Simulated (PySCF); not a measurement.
# C4H4CrN4 (+3): ligand-field states, part 2 of 3

PySCF 2.14.0. Atoms count from 0. Earlier steps stand in the parts before.

## Step 5: Ligand-field states: state-averaged CASSCF (angle to the S4 axis at 60°)

What the job is given:

```
{"job": {"kind": "lf", "basis": {"metal": "x2c-TZVPall", "ligand": "x2c-SVPall"}, "nevpt": true, "reuse": true}, "charge": 3, "metal": "Cr", "open_shell": "d3"}
Cr     0.000000     0.000000     0.000000
N      1.172693     1.172693     0.957500
C      1.876922     1.876922     1.532500
H      2.538284     2.538284     2.072500
N     -1.172693    -1.172693     0.957500
C     -1.876922    -1.876922     1.532500
H     -2.538284    -2.538284     2.072500
N     -1.172693     1.172693    -0.957500
C     -1.876922     1.876922    -1.532500
H     -2.538284     2.538284    -2.072500
N      1.172693    -1.172693    -0.957500
C      1.876922    -1.876922    -1.532500
H      2.538284    -2.538284    -2.072500
```

Method: state-averaged CASSCF of the metal d shell, SC-NEVPT2 on the averaged canonical orbitals, state-interaction spin-orbit coupling.

The program printed:

```text
basis functions 180, electrons 77, active (3e, 5o)
start from the orbitals of the previous structure
stage 1: DIIS on the effective Fock matrix, level shift 0.30
cycle   1  E = -1410.3300914512  dE = -1.410e+03  max|g| = 2.645e+00
cycle   2  E = -1418.8816554426  dE = -8.552e+00  max|g| = 1.031e+00
cycle   3  E = -1419.7224770180  dE = -8.408e-01  max|g| = 3.431e-01
cycle   4  E = -1419.8180589913  dE = -9.558e-02  max|g| = 1.688e-01
cycle   5  E = -1419.8755305977  dE = -5.747e-02  max|g| = 6.120e-02
cycle   6  E = -1419.8803973850  dE = -4.867e-03  max|g| = 2.709e-02
cycle   7  E = -1419.8822146470  dE = -1.817e-03  max|g| = 2.258e-02
cycle   8  E = -1419.8828388795  dE = -6.242e-04  max|g| = 2.110e-02
cycle   9  E = -1419.8829732716  dE = -1.344e-04  max|g| = 1.750e-02
cycle  10  E = -1419.8831786377  dE = -2.054e-04  max|g| = 1.290e-02
cycle  11  E = -1419.8832797643  dE = -1.011e-04  max|g| = 9.384e-03
cycle  12  E = -1419.8833263714  dE = -4.661e-05  max|g| = 4.253e-03
cycle  13  E = -1419.8833471608  dE = -2.079e-05  max|g| = 2.192e-03
cycle  14  E = -1419.8833531789  dE = -6.018e-06  max|g| = 1.989e-03
cycle  15  E = -1419.8833560388  dE = -2.860e-06  max|g| = 1.741e-03
cycle  16  E = -1419.8833570919  dE = -1.053e-06  max|g| = 1.584e-03
cycle  17  E = -1419.8833569382  dE =  1.537e-07  max|g| = 1.637e-03
cycle  18  E = -1419.8833571473  dE = -2.091e-07  max|g| = 1.743e-03
cycle  19  E = -1419.8833558093  dE =  1.338e-06  max|g| = 2.412e-03
cycle  20  E = -1419.8833528801  dE =  2.929e-06  max|g| = 3.227e-03
cycle  21  E = -1419.8833463120  dE =  6.568e-06  max|g| = 4.431e-03
cycle  22  E = -1419.8833297030  dE =  1.661e-05  max|g| = 6.259e-03
cycle  23  E = -1419.8833028627  dE =  2.684e-05  max|g| = 8.819e-03
cycle  24  E = -1419.8832555608  dE =  4.730e-05  max|g| = 1.152e-02
cycle  25  E = -1419.8831517517  dE =  1.038e-04  max|g| = 1.638e-02
cycle  26  E = -1419.8829303028  dE =  2.214e-04  max|g| = 2.391e-02
stage 2: quasi-Newton rotations from the point of smallest gradient
cycle  28  E = -1419.8833601627  dE = -3.071e-06  max|g| = 4.067e-04
cycle  29  E = -1419.8833606621  dE = -4.994e-07  max|g| = 2.206e-04
cycle  30  E = -1419.8833607416  dE = -7.953e-08  max|g| = 1.428e-04
cycle  31  E = -1419.8833607732  dE = -3.154e-08  max|g| = 4.212e-05
cycle  32  E = -1419.8833607797  dE = -6.487e-09  max|g| = 1.279e-05
cycle  33  E = -1419.8833607804  dE = -7.146e-10  max|g| = 1.020e-05
cycle  34  E = -1419.8833607805  dE = -8.595e-11  max|g| = 2.995e-06
converged average energy = -1419.8833607805

 mult deg   label        CASSCF/cm-1   NEVPT2/cm-1
   4   2   4E                  0.0           0.0
   4   1   4A2              3891.5        4553.5
   4   1   4B2              6035.2        7078.6
   2   1   2B1             11156.0        8324.7
   2   1   2A1             11809.5        8895.2
   4   2   4E              10381.1       12022.1
   2   2   2E              16260.5       14777.0
   2   2   2E              17626.1       15748.7
   4   1   4A2             19273.3       17085.5
   2   1   2B2             20204.7       19274.6
   2   2   2E              22100.5       19684.5
   2   1   2A2             20629.2       19686.4
   4   1   4B1             17346.6       20105.4
   2   1   2A1             21702.1       21116.3
   4   2   4E              24127.2       22538.0
   2   1   2A2             24530.1       23346.6
   2   1   2B2             25651.1       24317.1
   2   1   2A2             25656.9       24558.6
   2   1   2B1             26474.8       24932.3
   2   2   2E              27551.1       26857.9
   2   2   2E              29272.4       28978.2
   2   1   2B2             30976.4       29055.3
   2   2   2E              31319.9       30375.5
   2   1   2A1             31711.2       31580.2
   2   1   2A2             32588.6       31870.3
   2   1   2B1             34951.8       34731.2
   2   2   2E              35796.5       34963.6
   2   1   2A1             35675.9       35082.7
   2   2   2E              41396.1       36985.1
   2   1   2B2             42253.2       37973.0
   2   1   2B1             42339.2       38532.5
   2   1   2A2             42267.5       39248.8
   2   2   2E              44114.9       40817.0
   2   1   2A1             60967.4       53074.8
   2   2   2E              63961.4       57167.1
   2   1   2B2             64791.7       57325.5
   2   1   2B1             66086.8       58559.6

spin-orbit levels / cm-1
      0.00  x2  4E 1.00
    115.67  x2  4E 1.00
    224.53  x2  4E 1.00
    333.61  x2  4E 1.00
   4719.73  x2  4A2 0.99
   4733.72  x2  4A2 1.00
   7252.79  x2  4B2 1.00
   7265.37  x2  4B2 1.00
   8512.44  x2  2B1 1.00
   9084.28  x2  2A1 0.99
  12140.88  x2  4E 1.00
  12174.32  x2  4E 0.99
  12207.52  x2  4E 0.99
  12264.04  x2  4E 1.00
  14915.02  x2  2E 0.99
  14992.94  x2  2E 0.99
  15892.40  x2  2E 0.98
  16012.49  x2  2E 0.99
  17231.74  x2  4A2 0.98
  17253.21  x2  4A2 0.99
  19443.74  x2  2B2 0.95 4B1 0.03
  19777.15  x2  2E 0.89 2A2 0.09
  19877.55  x2  2A2 0.91 2E 0.08
  19930.83  x2  2E 0.96
  20293.61  x2  4B1 1.00
  20326.91  x2  4B1 0.95 2B2 0.04
  21321.71  x2  2A1 0.98
  22535.48  x2  4E 0.93 2A2 0.06
  22691.61  x2  4E 0.99
  22772.52  x2  4E 0.99
```

Run time: 14 s. Hardware: 1 thread of Arm Neoverse V2, shared host; peak memory 0.45 GiB.

From this job:

| quantity | value |
| --- | --- |
| spin-orbit constant ζ | 243 cm⁻¹ |

Powder susceptibility:

| T (K) | χT (cm³ K/mol) | μ(eff) |
| --- | --- | --- |
| 2 | 0.438 | 1.87 |
| 20 | 0.587 | 2.17 |
| 100 | 1.096 | 2.96 |
| 300 | 1.609 | 3.59 |

## Step 6: Ligand-field states: state-averaged CASSCF (angle to the S4 axis at 65°)

What the job is given:

```
{"job": {"kind": "lf", "basis": {"metal": "x2c-TZVPall", "ligand": "x2c-SVPall"}, "nevpt": true, "reuse": true}, "charge": 3, "metal": "Cr", "open_shell": "d3"}
Cr     0.000000     0.000000     0.000000
N      1.227240     1.227240     0.809314
C      1.964225     1.964225     1.295325
H      2.656350     2.656350     1.751753
N     -1.227240    -1.227240     0.809314
C     -1.964225    -1.964225     1.295325
H     -2.656350    -2.656350     1.751753
N     -1.227240     1.227240    -0.809314
C     -1.964225     1.964225    -1.295325
H     -2.656350     2.656350    -1.751753
N      1.227240    -1.227240    -0.809314
C      1.964225    -1.964225    -1.295325
H      2.656350    -2.656350    -1.751753
```

Level: state-averaged CASSCF of the metal d shell, SC-NEVPT2 on the averaged canonical orbitals, state-interaction spin-orbit coupling.

The program printed:

```text
basis functions 180, electrons 77, active (3e, 5o)
start from the orbitals of the previous structure
stage 1: DIIS on the effective Fock matrix, level shift 0.30
cycle   1  E = -1415.5533325471  dE = -1.416e+03  max|g| = 2.038e+00
cycle   2  E = -1419.4067573076  dE = -3.853e+00  max|g| = 5.429e-01
cycle   3  E = -1419.7860645178  dE = -3.793e-01  max|g| = 1.852e-01
cycle   4  E = -1419.8250883850  dE = -3.902e-02  max|g| = 2.317e-01
cycle   5  E = -1419.8479860672  dE = -2.290e-02  max|g| = 1.347e-01
cycle   6  E = -1419.8689833496  dE = -2.100e-02  max|g| = 6.383e-02
cycle   7  E = -1419.8752030452  dE = -6.220e-03  max|g| = 2.933e-02
cycle   8  E = -1419.8771523741  dE = -1.949e-03  max|g| = 1.327e-02
cycle   9  E = -1419.8773336313  dE = -1.813e-04  max|g| = 6.237e-03
cycle  10  E = -1419.8773594374  dE = -2.581e-05  max|g| = 7.107e-03
cycle  11  E = -1419.8773959207  dE = -3.648e-05  max|g| = 6.244e-03
cycle  12  E = -1419.8773938753  dE =  2.045e-06  max|g| = 5.315e-03
cycle  13  E = -1419.8773772104  dE =  1.666e-05  max|g| = 8.244e-03
cycle  14  E = -1419.8773200941  dE =  5.712e-05  max|g| = 9.568e-03
cycle  15  E = -1419.8771942002  dE =  1.259e-04  max|g| = 1.345e-02
cycle  16  E = -1419.8769305739  dE =  2.636e-04  max|g| = 1.858e-02
cycle  17  E = -1419.8763962832  dE =  5.343e-04  max|g| = 2.753e-02
cycle  18  E = -1419.8751313890  dE =  1.265e-03  max|g| = 3.290e-02
stage 2: quasi-Newton rotations from the point of smallest gradient
cycle  20  E = -1419.8774455513  dE = -5.168e-05  max|g| = 3.674e-03
cycle  21  E = -1419.8774566101  dE = -1.106e-05  max|g| = 1.127e-03
cycle  22  E = -1419.8774577284  dE = -1.118e-06  max|g| = 2.579e-04
cycle  23  E = -1419.8774578088  dE = -8.046e-08  max|g| = 1.484e-04
cycle  24  E = -1419.8774578413  dE = -3.252e-08  max|g| = 3.866e-05
cycle  25  E = -1419.8774578465  dE = -5.148e-09  max|g| = 2.512e-05
cycle  26  E = -1419.8774578486  dE = -2.079e-09  max|g| = 8.511e-06
converged average energy = -1419.8774578486

 mult deg   label        CASSCF/cm-1   NEVPT2/cm-1
   4   2   4E                  0.0           0.0
   4   1   4B2              4189.6        5091.2
   4   1   4A2              6853.9        7839.2
   2   1   2B1             12497.1        9957.1
   2   1   2A1             13567.2       10908.9
   2   2   2E              16146.0       14698.1
   4   2   4E              13226.2       15340.4
   2   2   2E              17766.4       15901.2
   4   1   4A2             18754.7       16785.4
   2   1   2A1             20389.4       19496.8
   2   2   2E              22207.8       19736.9
   2   1   2B2             20962.5       20343.8
   4   1   4B1             18451.5       21498.1
   2   1   2A2             22325.0       21547.5
   2   1   2B1             24816.2       23013.4
   2   1   2A2             24875.0       24021.9
   4   2   4E              27265.0       26174.0
   2   1   2B2             27669.9       26561.9
   2   1   2A2             27387.5       26625.7
   2   2   2E              27488.3       26789.2
   2   1   2B2             29452.8       27305.7
   2   2   2E              30714.6       30222.1
   2   2   2E              32729.9       32629.1
   2   1   2A2             34425.8       33940.4
   2   1   2A1             33948.0       34073.7
   2   1   2B1             35555.7       35155.8
   2   2   2E              39273.8       38337.9
   2   2   2E              43308.5       39508.9
   2   1   2B1             43025.5       39545.1
   2   1   2A1             39900.5       39662.8
   2   1   2A2             43610.2       40904.5
   2   1   2B2             45120.8       41783.1
   2   2   2E              46746.9       43689.3
   2   1   2A1             61266.3       54136.7
   2   1   2B2             67627.5       60304.3
   2   2   2E              66699.9       61182.5
   2   1   2B1             72142.4       65752.6

spin-orbit levels / cm-1
      0.00  x2  4E 1.00
    114.79  x2  4E 1.00
    223.93  x2  4E 1.00
    334.30  x2  4E 1.00
   5269.45  x2  4B2 1.00
   5284.34  x2  4B2 1.00
   7997.18  x2  4A2 0.99
   8014.04  x2  4A2 1.00
  10138.85  x2  2B1 1.00
  11094.24  x2  2A1 0.99
  14826.39  x2  2E 0.98
  14903.09  x2  2E 0.99
  15411.09  x2  4E 0.87 2E 0.12
  15459.23  x2  4E 0.99
  15471.94  x2  4E 0.88 2E 0.10
  15578.73  x2  4E 1.00
  16116.47  x2  2E 0.86 4E 0.12
  16223.97  x2  2E 0.89 4E 0.10
  16944.93  x2  4A2 0.98
  16963.61  x2  4A2 0.99
  19572.60  x2  2A1 0.73 2E 0.26
  19970.68  x2  2E 0.98
  19980.07  x2  2E 0.73 2A1 0.27
  20505.90  x2  2B2 0.96 4B1 0.03
  21685.09  x2  4B1 0.99
  21735.35  x2  4B1 0.96 2B2 0.03
  21735.61  x2  2A2 0.99
  23215.24  x2  2B1 0.99
  24191.22  x2  2A2 0.99
  26192.06  x2  4E 0.89 2A2 0.10
```

It took 12 s on 1 thread of Arm Neoverse V2, shared host; peak memory 0.45 GiB.

From this job:

| quantity | value |
| --- | --- |
| spin-orbit constant ζ | 244 cm⁻¹ |

Powder susceptibility:

| T (K) | χT (cm³ K/mol) | μ(eff) |
| --- | --- | --- |
| 2 | 0.451 | 1.90 |
| 20 | 0.599 | 2.19 |
| 100 | 1.101 | 2.97 |
| 300 | 1.611 | 3.59 |

## Step 7: Ligand-field states: state-averaged CASSCF (angle to the S4 axis at 72°)

What the job is given:

```
{"job": {"kind": "lf", "basis": {"metal": "x2c-TZVPall", "ligand": "x2c-SVPall"}, "nevpt": true, "reuse": true}, "charge": 3, "metal": "Cr", "open_shell": "d3"}
Cr     0.000000     0.000000     0.000000
N      1.287835     1.287835     0.591768
C      2.061208     2.061208     0.947137
H      2.787506     2.787506     1.280875
N     -1.287835    -1.287835     0.591768
C     -2.061208    -2.061208     0.947137
H     -2.787506    -2.787506     1.280875
N     -1.287835     1.287835    -0.591768
C     -2.061208     2.061208    -0.947137
H     -2.787506     2.787506    -1.280875
N      1.287835    -1.287835    -0.591768
C      2.061208    -2.061208    -0.947137
H      2.787506    -2.787506    -1.280875
```

Level: state-averaged CASSCF of the metal d shell, SC-NEVPT2 on the averaged canonical orbitals, state-interaction spin-orbit coupling.

The program printed:

```text
basis functions 180, electrons 77, active (3e, 5o)
start from the orbitals of the previous structure
stage 1: DIIS on the effective Fock matrix, level shift 0.30
cycle   1  E = -1413.0085838137  dE = -1.413e+03  max|g| = 2.401e+00
cycle   2  E = -1419.0168004119  dE = -6.008e+00  max|g| = 8.918e-01
cycle   3  E = -1419.7427236087  dE = -7.259e-01  max|g| = 2.309e-01
cycle   4  E = -1419.7783397045  dE = -3.562e-02  max|g| = 2.821e-01
cycle   5  E = -1419.8519661298  dE = -7.363e-02  max|g| = 5.547e-02
cycle   6  E = -1419.8502670675  dE =  1.699e-03  max|g| = 9.731e-02
cycle   7  E = -1419.8437467326  dE =  6.520e-03  max|g| = 1.193e-01
cycle   8  E = -1419.8405667285  dE =  3.180e-03  max|g| = 1.297e-01
cycle   9  E = -1419.8378521563  dE =  2.715e-03  max|g| = 1.348e-01
cycle  10  E = -1419.8386320418  dE = -7.799e-04  max|g| = 1.344e-01
cycle  11  E = -1419.8390627495  dE = -4.307e-04  max|g| = 1.334e-01
cycle  12  E = -1419.8388763812  dE =  1.864e-04  max|g| = 1.366e-01
cycle  13  E = -1419.8368953109  dE =  1.981e-03  max|g| = 1.504e-01
cycle  14  E = -1419.8277373538  dE =  9.158e-03  max|g| = 1.965e-01
cycle  15  E = -1419.8138251967  dE =  1.391e-02  max|g| = 2.619e-01
stage 2: quasi-Newton rotations from the point of smallest gradient
cycle  17  E = -1419.8635289128  dE = -1.156e-02  max|g| = 2.753e-02
cycle  18  E = -1419.8649320252  dE = -1.403e-03  max|g| = 1.358e-02
cycle  19  E = -1419.8651616780  dE = -2.297e-04  max|g| = 2.437e-03
cycle  20  E = -1419.8651773432  dE = -1.567e-05  max|g| = 6.515e-04
cycle  21  E = -1419.8651792588  dE = -1.916e-06  max|g| = 3.828e-04
cycle  22  E = -1419.8651796631  dE = -4.042e-07  max|g| = 1.777e-04
cycle  23  E = -1419.8651797683  dE = -1.053e-07  max|g| = 5.761e-05
cycle  24  E = -1419.8651797839  dE = -1.557e-08  max|g| = 2.239e-05
cycle  25  E = -1419.8651797855  dE = -1.598e-09  max|g| = 1.740e-05
cycle  26  E = -1419.8651797859  dE = -4.129e-10  max|g| = 4.629e-06
converged average energy = -1419.8651797859

 mult deg   label        CASSCF/cm-1   NEVPT2/cm-1
   4   2   4E                  0.0           0.0
   4   1   4B2              1388.3        2097.3
   4   1   4A2              7535.9        7587.5
   2   1   2B1             14493.3       12386.6
   2   1   2A1             15740.3       13699.9
   2   2   2E              16024.8       14617.0
   2   2   2E              17716.4       15998.3
   2   1   2A1             18311.8       16861.4
   2   1   2B2             19249.6       18323.8
   2   1   2A2             19960.2       19003.3
   2   2   2E              22066.4       19698.4
   4   2   4E              17287.8       20143.6
   2   1   2B1             22323.0       20148.3
   4   1   4A2             21858.6       21602.2
   2   1   2A2             23803.4       22357.0
   2   2   2E              24177.6       22749.9
   4   1   4B1             19910.9       23427.6
   2   1   2B2             26861.7       24282.2
   4   2   4E              31704.7       31411.6
   2   2   2E              33428.7       33038.4
   2   1   2B2             33155.6       33282.9
   2   1   2A2             33605.1       34067.9
   2   1   2B1             35778.6       34736.7
   2   1   2A1             34945.1       34852.9
   2   2   2E              36547.7       37317.3
   2   1   2A2             38244.5       38965.0
   2   1   2B1             43481.1       40721.0
   2   2   2E              43251.7       41500.1
   2   2   2E              46517.5       44284.0
   2   1   2A2             47127.3       44892.9
   2   1   2A1             46079.7       45135.2
   2   1   2B2             49094.3       46934.2
   2   2   2E              50729.2       48339.0
   2   1   2A1             64601.7       60405.7
   2   1   2B2             72454.0       65669.9
   2   2   2E              72348.4       69152.2
   2   1   2B1             82390.6       77970.6

spin-orbit levels / cm-1
      0.00  x2  4E 0.99
    115.42  x2  4E 0.99
    223.20  x2  4E 0.99
    343.57  x2  4E 1.00
   2297.44  x2  4B2 0.99
   2321.66  x2  4B2 0.98
   7769.68  x2  4A2 1.00
   7772.42  x2  4A2 1.00
  12570.98  x2  2B1 1.00
  13862.63  x2  2A1 0.99
  14766.51  x2  2E 0.99
  14829.29  x2  2E 0.99
  16123.37  x2  2E 0.99
  16253.11  x2  2E 0.98
  17041.32  x2  2A1 0.99
  18513.05  x2  2B2 0.98
  19196.14  x2  2A2 0.99
  19724.67  x2  2E 0.78 2B1 0.18
  19872.08  x2  2E 0.98
  20241.83  x2  4E 0.87 2B1 0.07 2E 0.05
  20289.37  x2  4E 0.93 2B1 0.05
  20349.08  x2  4E 0.97
  20399.05  x2  4E 0.99
  20525.79  x2  2B1 0.70 4E 0.16 2E 0.14
  21828.11  x2  4A2 0.98
  21832.74  x2  4A2 0.98
  22539.03  x2  2A2 0.97 2E 0.03
  22903.43  x2  2E 0.99
  22993.60  x2  2E 0.95 2A2 0.03
  23643.85  x2  4B1 0.98
```

It took 12 s on 1 thread of Arm Neoverse V2, shared host; peak memory 0.45 GiB.

From this job:

| quantity | value |
| --- | --- |
| spin-orbit constant ζ | 247 cm⁻¹ |

Powder susceptibility:

| T (K) | χT (cm³ K/mol) | μ(eff) |
| --- | --- | --- |
| 2 | 0.490 | 1.98 |
| 20 | 0.613 | 2.21 |
| 100 | 1.056 | 2.91 |
| 300 | 1.568 | 3.54 |

(Continued in part 3 of 3.)
